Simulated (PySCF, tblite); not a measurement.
# C₅H₁₆GeN₂: geometry, infrared bands and NMR shifts

Wanted: the infrared bands and NMR shifts of C₅H₁₆GeN₂ (`CCN[CH2][GeH2][N](C)C`), by calculation.

Computed with tblite 0.8.0 and PySCF 2.14.0, with density-fitted response routines of our own, on a single molecule in the gas phase. Atoms are numbered from 0 throughout.

### 1 Starting geometry

24 atoms, charge 0, multiplicity 1; geometry from: force field or distance geometry start.

Bonds of the start (Å): C0–C1 1.53, C1–N2 1.43, N2–C3 1.45, C3–Ge4 1.95, Ge4–N5 1.81, N5–C6 1.41, N5–C7 1.42, C0–H8 1.13, C0–H9 1.10, C0–H10 1.11, C1–H11 1.10, C1–H12 1.12, N2–H13 1.03, C3–H14 1.12, C3–H15 1.09, Ge4–H16 1.56, Ge4–H17 1.55, C6–H18 1.12, C6–H19 1.11, C6–H20 1.11, C7–H21 1.11, C7–H22 1.11, C7–H23 1.13.

### 2 Relaxing the molecule with GFN2-xTB

What the job is given:

```
{"job": {"kind": "relax", "xc": "GFN2-xTB", "basis": "xTB"}, "charge": 0, "multiplicity": 1}
C      3.811700     0.421300     0.120100
C      2.515000    -0.372400    -0.033100
N      1.658200     0.312900    -0.948000
C      0.397000    -0.364700    -1.162500
Ge    -0.623400    -0.586000     0.487100
N     -2.319200    -0.004100     0.216600
C     -3.247000    -0.882600    -0.377700
C     -2.518900     1.393000     0.037100
H      3.562200     1.447100     0.516800
H      4.298200     0.522600    -0.856600
H      4.491800    -0.109300     0.810900
H      2.072800    -0.560300     0.959800
H      2.766400    -1.366800    -0.490800
H      1.559500     1.323300    -0.766000
H      0.590600    -1.386200    -1.566100
H     -0.198000     0.214000    -1.867100
H      0.008600     0.192000     1.681800
H     -0.639600    -2.090500     0.869700
H     -2.765600    -1.753000    -0.892000
H     -3.931000    -1.352200     0.365600
H     -3.857500    -0.334600    -1.124600
H     -2.089900     1.986600     0.864700
H     -1.953700     1.703800    -0.864400
H     -3.600000     1.665800    -0.140200
```

Command:

```
$ OMP_NUM_THREADS=1 python probes_run.py task.json out
```

This one command runs all jobs of the session in turn.

The program printed:

```text
step      E/eV     max force
  0    -723.49548    1.872
  1    -723.68887    0.845
  2    -723.78454    0.603
  3    -723.82957    0.503
  4    -723.86043    0.400
  5    -723.87609    0.260
  6    -723.89022    0.261
  7    -723.90410    0.279
  8    -723.91746    0.323
  9    -723.92859    0.263
 10    -723.93705    0.196
 11    -723.94281    0.196
 12    -723.94730    0.183
 13    -723.95174    0.177
 14    -723.95620    0.131
 15    -723.96072    0.164
 16    -723.96545    0.174
 17    -723.97045    0.225
 18    -723.97539    0.182
 19    -723.97992    0.119
 20    -723.98441    0.141
 21    -723.98960    0.196
 22    -723.99551    0.232
 23    -724.00145    0.172
 24    -724.00694    0.157
 25    -724.01226    0.164
 26    -724.01810    0.174
 27    -724.02390    0.161
 28    -724.02882    0.159
 29    -724.03347    0.185
 30    -724.03888    0.226
 31    -724.04510    0.276
 32    -724.05176    0.223
 33    -724.05775    0.201
 34    -724.06268    0.222
 35    -724.06973    0.246
 36    -724.07871    0.194
 37    -724.08513    0.143
 38    -724.09083    0.153
 39    -724.09530    0.139
 40    -724.09938    0.172
 41    -724.10388    0.164
 42    -724.10793    0.139
 43    -724.11184    0.168
 44    -724.11540    0.162
 45    -724.12013    0.159
 46    -724.12471    0.201
 47    -724.12953    0.195
 48    -724.13317    0.153
 49    -724.13653    0.124
 50    -724.13948    0.156
 51    -724.14276    0.141
 52    -724.14482    0.090
 53    -724.14638    0.100
 54    -724.14761    0.073
 55    -724.14891    0.102
 56    -724.15018    0.081
 57    -724.15133    0.071
 58    -724.15230    0.061
 59    -724.15329    0.073
 60    -724.15452    0.092
 61    -724.15596    0.092
 62    -724.15729    0.064
 63    -724.15835    0.057
 64    -724.15929    0.064
 65    -724.16031    0.090
 66    -724.16136    0.085
 67    -724.16229    0.058
 68    -724.16310    0.060
 69    -724.16387    0.062
 70    -724.16457    0.064
 71    -724.16510    0.058
 72    -724.16546    0.037
 73    -724.16575    0.039
 74    -724.16602    0.041
 75    -724.16624    0.034
 76    -724.16642    0.022
 77    -724.16659    0.030
 78    -724.16676    0.028
 79    -724.16692    0.027
 80    -724.16709    0.029
 81    -724.16729    0.039
 82    -724.16754    0.051
 83    -724.16784    0.045
 84    -724.16813    0.038
 85    -724.16840    0.035
 86    -724.16865    0.040
 87    -724.16889    0.039
 88    -724.16912    0.029
 89    -724.16935    0.030
 90    -724.16963    0.047
 91    -724.16995    0.064
 92    -724.17023    0.051
 93    -724.17039    0.022
 94    -724.17049    0.020
 95    -724.17058    0.027
 96    -724.17069    0.032
 97    -724.17079    0.023
 98    -724.17091    0.027
 99    -724.17105    0.029
100    -724.17123    0.041
101    -724.17145    0.047
102    -724.17166    0.035
103    -724.17184    0.030
104    -724.17200    0.022
105    -724.17215    0.030
106    -724.17227    0.028
107    -724.17235    0.020
108    -724.17242    0.022
109    -724.17251    0.018
110    -724.17260    0.019
111    -724.17270    0.020
112    -724.17279    0.021
113    -724.17289    0.022
114    -724.17300    0.021
115    -724.17311    0.022
116    -724.17320    0.021
117    -724.17330    0.019
118    -724.17341    0.022
119    -724.17353    0.021
120    -724.17362    0.021
121    -724.17371    0.023
122    -724.17383    0.025
123    -724.17402    0.028
124    -724.17426    0.031
125    -724.17452    0.029
126    -724.17474    0.034
127    -724.17495    0.036
128    -724.17519    0.034
129    -724.17546    0.036
130    -724.17574    0.041
131    -724.17604    0.041
132    -724.17636    0.042
133    -724.17667    0.042
134    -724.17699    0.036
135    -724.17729    0.053
136    -724.17763    0.065
137    -724.17799    0.050
138    -724.17829    0.027
139    -724.17844    0.023
140    -724.17858    0.024
141    -724.17872    0.019
142    -724.17881    0.016
143    -724.17890    0.015
144    -724.17896    0.015
145    -724.17902    0.015
146    -724.17909    0.016
147    -724.17917    0.018
148    -724.17927    0.023
149    -724.17938    0.022
150    -724.17950    0.021
151    -724.17961    0.026
152    -724.17971    0.022
153    -724.17983    0.024
154    -724.17999    0.027
155    -724.18018    0.034
156    -724.18038    0.035
157    -724.18059    0.034
158    -724.18078    0.034
159    -724.18094    0.030
160    -724.18105    0.022
161    -724.18114    0.026
162    -724.18122    0.021
163    -724.18132    0.019
164    -724.18142    0.021
165    -724.18151    0.030
166    -724.18160    0.038
167    -724.18169    0.027
168    -724.18178    0.025
169    -724.18186    0.030
170    -724.18194    0.032
171    -724.18203    0.030
172    -724.18214    0.023
173    -724.18226    0.018
174    -724.18234    0.017
175    -724.18241    0.016
176    -724.18247    0.016
177    -724.18253    0.018
178    -724.18259    0.018
179    -724.18266    0.017
180    -724.18271    0.017
181    -724.18278    0.021
182    -724.18286    0.023
183    -724.18295    0.018
184    -724.18302    0.017
185    -724.18308    0.014
186    -724.18313    0.016
187    -724.18318    0.015
188    -724.18323    0.014
189    -724.18328    0.012
190    -724.18332    0.010
```

Along the way: (not every step is listed)

```
step  energy from step 0 (eV)  largest force (eV/Å)
   0                   0.0000                1.8723
   1                  -0.1934                0.8454
   2                  -0.2891                0.6029
   3                  -0.3341                0.5033
   4                  -0.3649                0.3998
   5                  -0.3806                0.2604
   6                  -0.3947                0.2614
   7                  -0.4086                0.2788
   8                  -0.4220                0.3227
  25                  -0.5168                0.1636
  42                  -0.6124                0.1387
  59                  -0.6578                0.0729
  76                  -0.6709                0.0225
  93                  -0.6749                0.0220
 110                  -0.6771                0.0194
 127                  -0.6795                0.0358
 144                  -0.6835                0.0147
 161                  -0.6857                0.0261
 178                  -0.6871                0.0181
 185                  -0.6876                0.0141
 186                  -0.6876                0.0157
 187                  -0.6877                0.0147
 188                  -0.6877                0.0137
 189                  -0.6878                0.0118
 190                  -0.6878                0.0099
```

Close pairs (by a distance rule), those that changed most:

```
   bond  before (Å)  after (Å)  change (Å)
 C3–Ge4       1.952      2.049      +0.097
Ge4–H16       1.559      1.518      -0.041
  C0–H8       1.128      1.088      -0.040
Ge4–H17       1.552      1.514      -0.038
 C7–H23       1.129      1.094      -0.035
  N5–C6       1.409      1.444      +0.035
 C6–H18       1.120      1.089      -0.030
 C1–H12       1.123      1.095      -0.029
```

The end geometry stands in the next job.

### 3 Harmonic vibrations with GFN2-xTB

What the job is given:

```
{"job": {"kind": "ir", "xc": "GFN2-xTB", "basis": "xTB"}, "charge": 0, "multiplicity": 1}
C      4.044476     0.121699     0.123197
C      2.669749    -0.452581    -0.179437
N      1.867846     0.499626    -0.916565
C      0.524790     0.047659    -1.148092
Ge    -0.640951    -0.291781     0.502360
N     -2.448314    -0.038924     0.298532
C     -3.246688    -1.068600    -0.324374
C     -2.914643     1.284620    -0.042543
H      3.960244     0.989654     0.774131
H      4.527659     0.427953    -0.800886
H      4.663853    -0.623223     0.615397
H      2.170040    -0.754045     0.764439
H      2.766397    -1.347865    -0.801850
H      1.849049     1.381406    -0.409234
H      0.566336    -0.869381    -1.741824
H      0.012209     0.802457    -1.750694
H     -0.292468     0.715638     1.583759
H     -0.572302    -1.683522     1.094516
H     -2.855995    -2.044260    -0.037747
H     -4.280642    -0.990074     0.024443
H     -3.254162    -0.999659    -1.420705
H     -2.303500     2.022493     0.477274
H     -2.871308     1.488749    -1.121875
H     -3.953411     1.401725     0.278802
```

The program printed:

```text
mode    cm-1     km/mol
  1      24.4      0.04
  2      48.9      1.01
  3      58.3      0.90
  4      88.0      0.69
  5     107.5      0.71
  6     191.1      7.48
  7     210.9      4.32
  8     233.8      3.27
  9     241.9      4.63
 10     257.5      0.29
 11     276.0      3.84
 12     289.2     11.37
 13     329.5     13.36
 14     392.1     31.35
 15     458.0      1.90
 16     524.6     32.88
 17     534.3     44.51
 18     665.1     86.94
 19     697.1    379.81
 20     759.7    111.48
 21     783.4    158.85
 22     831.4     32.42
 23     862.6     44.03
 24     937.3     16.71
 25     980.7     67.73
 26    1053.0      0.08
 27    1073.8     10.75
 28    1082.0     12.42
 29    1090.8      1.34
 30    1120.6     46.02
 31    1132.9      3.98
 32    1168.3     16.03
 33    1197.4     45.89
 34    1222.0     11.62
 35    1239.7     11.64
 36    1244.7     29.30
 37    1263.3     14.31
 38    1338.5      4.13
 39    1407.1     19.06
 40    1408.5     22.24
 41    1415.0      0.84
 42    1423.0      3.53
 43    1446.5      1.33
 44    1475.8      1.70
 45    1482.7      5.63
 46    1487.3      3.53
 47    1491.0      4.12
 48    1498.7      1.35
 49    1505.1      8.36
 50    1512.3      0.96
 51    1839.2    328.29
 52    1929.5    560.96
 53    2744.7    124.70
 54    2853.6     64.60
 55    2863.3     93.37
 56    2929.4     36.46
 57    2937.3     47.83
 58    2941.6     30.97
 59    2946.0     43.94
 60    2947.0    117.05
 61    2989.3     44.59
 62    2998.3     37.23
 63    3028.3     39.78
 64    3046.1     31.57
 65    3047.9     23.75
 66    3325.8     13.49
```

Which atoms move in the most intense modes:

```
cm⁻¹  km/mol                                  atoms
 697   379.8                     H16 76 %, H17 13 %
 760   111.5  H15 20 %, C3 19 %, H14 17 %, H17 16 %
 783   158.8                     H16 48 %, H17 39 %
1839   328.3                     H16 61 %, H17 38 %
1930   561.0                     H17 60 %, H16 38 %
2745   124.7                               H11 93 %
2863    93.4                               H20 88 %
2947   117.0                     H23 79 %, H19 10 %
```

### 4 Nuclear shieldings: PBE0/pcSseg-1

Settings changed since step 3:

```diff
@@ -1,2 +1,2 @@
-{"job": {"kind": "ir", "xc": "GFN2-xTB", "basis": "xTB"}, "charge": 0, "multiplicity": 1}
+{"job": {"kind": "nmr", "xc": "PBE0", "basis": "pcSseg-1"}, "charge": 0, "multiplicity": 1}
 C      4.044476     0.121699     0.123197
```

Level: GIAO PBE0/pcSseg-1 NMR shielding, non-relativistic, gas phase.

The program printed:

```text
coarse grid: 83112 points
cycle   1  E = -2385.6544418671  dE = -7.112e-02  |g| = 9.497e-01  |ddm| = 4.218e+00
cycle   2  E = -2385.6024693818  dE =  5.197e-02  |g| = 1.039e+00  |ddm| = 1.289e+00
cycle   3  E = -2385.7440091106  dE = -1.415e-01  |g| = 1.507e-01  |ddm| = 8.458e-01
cycle   4  E = -2385.7479077389  dE = -3.899e-03  |g| = 6.217e-02  |ddm| = 1.531e-01
cycle   5  E = -2385.7486230591  dE = -7.153e-04  |g| = 1.110e-02  |ddm| = 5.889e-02
cycle   6  E = -2385.7486494187  dE = -2.636e-05  |g| = 4.134e-03  |ddm| = 1.627e-02
cycle   7  E = -2385.7486530754  dE = -3.657e-06  |g| = 7.643e-04  |ddm| = 4.131e-03
final grid: 177016 points
cycle   8  E = -2385.7486527325  dE = -8.498e-08  |g| = 9.182e-04  |ddm| = 2.618e-03
cycle   9  E = -2385.7486525629  dE =  1.695e-07  |g| = 1.317e-03  |ddm| = 1.798e-03
cycle  10  E = -2385.7486529013  dE = -3.384e-07  |g| = 1.258e-04  |ddm| = 1.116e-03
cycle  11  E = -2385.7486529051  dE = -3.744e-09  |g| = 3.042e-05  |ddm| = 1.605e-04
cycle  12  E = -2385.7486529052  dE = -1.583e-10  |g| = 3.798e-06  |ddm| = 2.153e-05
converged SCF energy = -2385.7486529052

GIAO shielding tensors (ppm)
atom      isotropic    diamagn.    paramagn.     s11        s22        s33       span
  0 C      169.085     244.838     -75.753    154.993    164.050    188.212     33.219
  1 C      135.596     248.881    -113.285    114.722    126.941    165.125     50.403
  2 N      206.737     323.472    -116.735    172.588    212.145    235.479     62.891
  3 C      145.968     252.069    -106.101    110.520    140.629    186.756     76.237
  4 Ge    1362.818    2761.277   -1398.459   1238.295   1342.877   1507.281    268.986
  5 N      245.168     332.085     -86.917    214.643    256.521    264.340     49.698
  6 C      141.562     244.854    -103.292    118.181    121.599    184.905     66.724
  7 C      142.573     246.459    -103.885    119.223    124.052    184.445     65.222
  8 H       30.850      29.197       1.653     26.568     29.721     36.262      9.694
  9 H       30.358      26.952       3.406     26.348     28.201     36.525     10.178
 10 H       30.562      26.458       4.104     26.211     27.707     37.767     11.556
 11 H       29.119      33.812      -4.693     23.415     31.530     32.410      8.995
 12 H       29.259      31.706      -2.447     25.127     28.864     33.787      8.660
 13 H       31.821      37.376      -5.554     23.493     33.834     38.136     14.643
 14 H       28.971      33.641      -4.669     23.325     29.912     33.676     10.351
 15 H       28.405      33.560      -5.155     21.835     29.807     33.572     11.737
 16 H       27.152      33.294      -6.142     20.028     24.594     36.835     16.807
 17 H       26.519      32.901      -6.381     18.999     23.847     36.712     17.713
 18 H       28.863      30.520      -1.657     23.812     27.361     35.417     11.606
 19 H       29.109      28.224       0.885     24.398     26.230     36.699     12.302
 20 H       29.284      30.234      -0.950     24.191     27.680     35.982     11.792
 21 H       28.864      31.717      -2.853     23.899     27.590     35.102     11.204
 22 H       29.179      31.138      -1.959     24.092     27.872     35.573     11.481
 23 H       29.112      29.030       0.082     24.595     26.189     36.554     11.959
```

It took 2.3 min on 1 thread of Arm Neoverse N1, shared host; peak memory 1.1 GiB.

Shifts follow as δ = σ(reference) − σ, with reference shieldings (ppm) from runs at the same level and on the same kind of geometry: 1H TMS 31.72, 13C TMS 186.9, 15N NH3 267.7, 73Ge GeMe4 1331. The references are single molecules in the gas phase, so shifts against H2O, NH3, PH3, H3PO4 or CFCl3 are not on the usual liquid scales and can be off by tens of ppm. Atoms listed in one row are averaged.

```
                       atoms                                environment  σ (ppm)  δ (ppm)
                          C1                        sp3 CH2 bonded to N    135.6     51.3
                      C6, C7                  methyl carbon bonded to N    142.1     44.9
                          C3                 sp3 CH2 bonded to Ge and N    146.0     41.0
                          C0                              methyl carbon    169.1     17.8
                    H16, H17     hydrogen on a germanium bonded to C, N    26.84     4.88
                    H14, H15  hydrogen on an sp3 CH2 bonded to Ge and N    28.69     3.03
H18, H19, H20, H21, H22, H23    hydrogen on a methyl carbon bonded to N    29.07     2.65
                    H11, H12         hydrogen on an sp3 CH2 bonded to N    29.19     2.53
                 H8, H9, H10                hydrogen on a methyl carbon    30.59     1.13
                         H13              hydrogen on an amine nitrogen    31.82    -0.10
                          N2                             amine nitrogen    206.7     61.0
                          N5                 nitrogen bonded to 2 C, Ge    245.2     22.6
                         Ge4              germanium bonded to C, N, 2 H     1363      -32
```

Charges from the same density, by scheme (e):

```
 atoms  Mulliken    IAO  Hirshfeld  ESP fit
    C0     -0.27  -0.42      -0.12    -0.42
    C1     -0.11  -0.13      -0.02     0.37
    N2     -0.47  -0.39      -0.17    -0.79
    C3     -0.27  -0.39      -0.11     0.02
   Ge4      0.52   0.66       0.35     0.33
    N5     -0.84  -0.46      -0.18    -0.22
C6, C7     -0.07  -0.30      -0.08    -0.43
```

Mayer bond orders: C0–C1 1.07, C1–N2 0.97, N2–C3 0.98, C3–Ge4 0.88, Ge4–N5 0.86, N5–C6 0.97, N5–C7 0.97.

The fields below are evaluated on a grid from the run's orbitals.

Frontier orbitals at PBE0/pcSseg-1, with the share of their density that lies nearest to each atom:

```
orbital  energy (eV)                                          lies on
   HOMO        -5.57                         N5 35 %; N2 23 %; C3 9 %
   LUMO         0.83  Ge4 14 %; H11, H16, H17 about 10 % each; N5 7 %
```

ELF in a plane through or near 8 of the atoms.

Ten even steps from ' ' (0.00) to '@' (1.00):
```
                                                        
                                                        
                                                        
                                  ****::                
                                --@@@@##  ....          
          ::++::    ==          ==@@@@%%==@@@@--        
        ..%%@@%%  ..%%--        ..@@@@##@@@@@@##        
        ..%%@@@@    ++::  ..--..  ::++..@@@@@@##        
        ::##@@%%..  ..    ::--::::--%%##++%%##          
      ..==++::**==--..    --::::::##--##..              
      ++@@@@++##**####  ..::**##..%%::##--++%%**        
      %%@@@@%%==++@@@@..  ----==..++**##++@@@@@@..      
      ##@@@@++..==##%%..  --==--::  --++**@@@@@@..      
        ++--    ....::    ==%%%%--  @@@@##**@@%%        
                          ==@@@@....@@@@%%..::..        
                          ::**==    @@@@%%              
                                    ++##--              
                                                        
                                                        
                                                        
```
The map spans 14.6 Å across and 9.3 Å up, centred on the molecule. Atoms in the plane (x, y in Å): C0 (-4.0, 0.1), Ge4 (0.6, -0.3), N5 (2.4, 0.0), H10 (-4.7, -0.6), H18 (2.8, -2.0), H19 (4.3, -1.0), H21 (2.3, 2.0), H23 (4.0, 1.4).

log10 of the density (e/Å³) in the same plane.

Ten even steps from '0' (-4.0) to '9' (1.6):
```
0000000000000000000000000000
0000000000000000000000000000
0000000000000000122211000000
0000000000000001234332100000
0000112111211112355543310000
0001233333332233467655431000
0002345544443344467776531000
0013467644554455567777542000
0123567655554566567765531000
0124578766555677678764432000
0124677777655699778765542000
0124676677655688667767642100
0024565566644566656777653100
0012344445434555556766542000
0001222333333455446664431000
0000001122212333335543210000
0000000011001222223332100000
0000000000000111112221000000
0000000000000000000000000000
0000000000000000000000000000
```
The map spans 14.6 Å across and 9.3 Å up, centred on the molecule. Atoms in the plane (x, y in Å): C0 (-4.0, 0.1), Ge4 (0.6, -0.3), N5 (2.4, 0.0), H10 (-4.7, -0.6), H18 (2.8, -2.0), H19 (4.3, -1.0), H21 (2.3, 2.0), H23 (4.0, 1.4).

On the surface of density 0.002 e/bohr³ the electrostatic potential runs from -1.41 V near N2 to 1.17 V near H13.

### 5 Results

| quantity | value |
| --- | --- |
| strongest single infrared mode (GFN2-xTB) | 1930 cm⁻¹, 561 km/mol |
| zero-point energy (GFN2-xTB) | 127.1 kcal/mol |
| 13C shifts against TMS (PBE0/pcSseg-1, means over atoms taken as alike) | 51.3, 44.9, 41.0, 17.8 ppm |
| 1H shifts against TMS (PBE0/pcSseg-1, means over atoms taken as alike) | 4.88, 3.03, 2.65, 2.53, 1.13, -0.10 ppm |
| 15N shifts against NH3 (PBE0/pcSseg-1) | 61.0, 22.6 ppm |
| 73Ge shifts against GeMe4 (PBE0/pcSseg-1) | -32 ppm |
| surface potential, least and greatest | -1.41 V and 1.17 V |

In words: Relaxing lowered the energy by 0.688 eV in 190 steps; the close pair that moved most is C3–Ge4, from 1.952 to 2.049 Å. All 66 modes are real, so the xTB geometry is a minimum. The strongest single mode, at 1930 cm⁻¹, moves mainly H17 and H16. GFN2-xTB is a fitted tight-binding method: band positions and strengths are rough. Its intensities can rank the bands wrongly. At PBE0/pcSseg-1: The widest tensor belongs to Ge4: span 269 ppm, with a paramagnetic part of -1398 ppm. Spin-orbit coupling is left out, which matters for shieldings and couplings at and beside the heavy atoms.
